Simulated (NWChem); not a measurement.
System: 2,3,3,3-tetrafluoropropene (C3H2F4); SMILES C(C(F)(F)F)(F)=C

```xyz
9

C     -1.2511     1.5865    -0.0001
C     -0.1109     0.9120     0.0004
F      1.0800     1.4958     0.0000
C      0.0187    -0.5894     0.0002
F      0.6772    -1.0063    -1.0806
F      0.6977    -1.0046     1.0687
F     -1.1767    -1.1721     0.0117
H     -2.1996     1.0518     0.0005
H     -1.2441     2.6775    -0.0010
```
Atoms are numbered in this order, from 1.

Results from NWChem. The geometry was optimised at PBE0/def2-SVP. Level M06-2X/def2-SVP: energy and gradient on several grids; changes count from the extra-fine grid, which is no exact limit either.

**Question.** Which is the coarsest grid (xfine; medium; xcoarse; coarse; fine) from which on the energy stays within 500 μHa and each gradient component within 500 μHa/bohr of xfine?

**Answer.** medium.
```csv
grid,size of the energy change (μHa),largest change of a gradient component (μHa/bohr),"time, medium = 1 (rough)"
xcoarse,4000,4000,about 1
coarse,1000,400,about 1
medium,100,100,about 1
fine,< 10,30,about 1
xfine,< 10,< 30,3
```
